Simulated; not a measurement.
CH₆AlFSi, SMILES F[CH]([AlH2])[SiH3], energies of removing a hydrogen

With the program through its Python package.

The cells in order, each with its output:

In [1]:
```python
import dft as az


def energy(molecule, charge=0, unpaired=0):
    calc = molecule.calculation().basis(gaussian="cc-pVDZ").correlation("mp2")
    if charge:
        calc = calc.charge(charge)
    if unpaired:
        calc = calc.spin("collinear", total=unpaired)
    report = calc.run(threads=1, backend="cpu").report
    if report["published_state_doubts"]:
        print("  doubts:", report["published_state_doubts"])
    return report["free_energy_ev"]
```

In [2]:
```python
def without(molecule, index):
    rest = az.Crystal.molecule()
    for i, site in enumerate(molecule.cartesian_sites):
        if i != index:
            rest = rest.atom(site.symbol, site.position_ang)
    return rest
```

In [3]:
```python
molecule = (
    az.Crystal.molecule()
    .atom("F", (-1.4685, 1.1858, 0.0674))
    .atom("C", (-0.2533, 0.7431, -0.2047))
    .atom("Al", (0.7096, 0.5346, 1.4965))
    .atom("Si", (-0.3053, -0.896, -1.0662))
    .atom("H", (0.2946, 1.4526, -0.875))
    .atom("H", (0.9948, 1.8172, 2.4454))
    .atom("H", (1.3096, -0.9027, 1.951))
    .atom("H", (-1.0615, -1.8384, -0.2071))
    .atom("H", (-1.1077, -0.7254, -2.2847))
    .atom("H", (0.9708, -1.422, -1.3196))
)
```

In [4]:
```python
whole = energy(molecule, 0)
hydrogen = energy(az.Crystal.molecule().atom("H", (0, 0, 0)), 0, 1)
print(f"E(molecule) = {whole:.5f} eV, E(H) = {hydrogen:.5f} eV")
for index in [4, 6, 9]:
    radical = energy(without(molecule, index), 0, 1)
    print(f"H{index}: homolysis {23.060548 * (radical + hydrogen - whole):.1f} kcal/mol")
    anion = energy(without(molecule, index), -1)
    print(f"H{index}: loss of a proton {23.060548 * (anion - whole):.1f} kcal/mol")
```
```text
E(molecule) = -18288.33411 eV, E(H) = -13.58606 eV
H4: homolysis 97.2 kcal/mol
H4: loss of a proton 391.3 kcal/mol
H6: homolysis 79.9 kcal/mol
H6: loss of a proton 388.2 kcal/mol
H9: homolysis 87.6 kcal/mol
H9: loss of a proton 380.5 kcal/mol
```

Caveats:
- Total energies depend on the basis set; only differences at equal settings carry meaning.
- The geometry is a force-field or estimated start, not a minimum of this method, and the basis set is short of its limit. All parts are taken at fixed geometry, without zero-point energy.
- Anions want diffuse functions, which this basis lacks.
- It ran for 7.8 s on 1 thread of AMD EPYC 9R14 (Zen 4) (shared host), peak memory 0.26 GiB.

(Lines on the test bed's own set-up are left out of the output.)
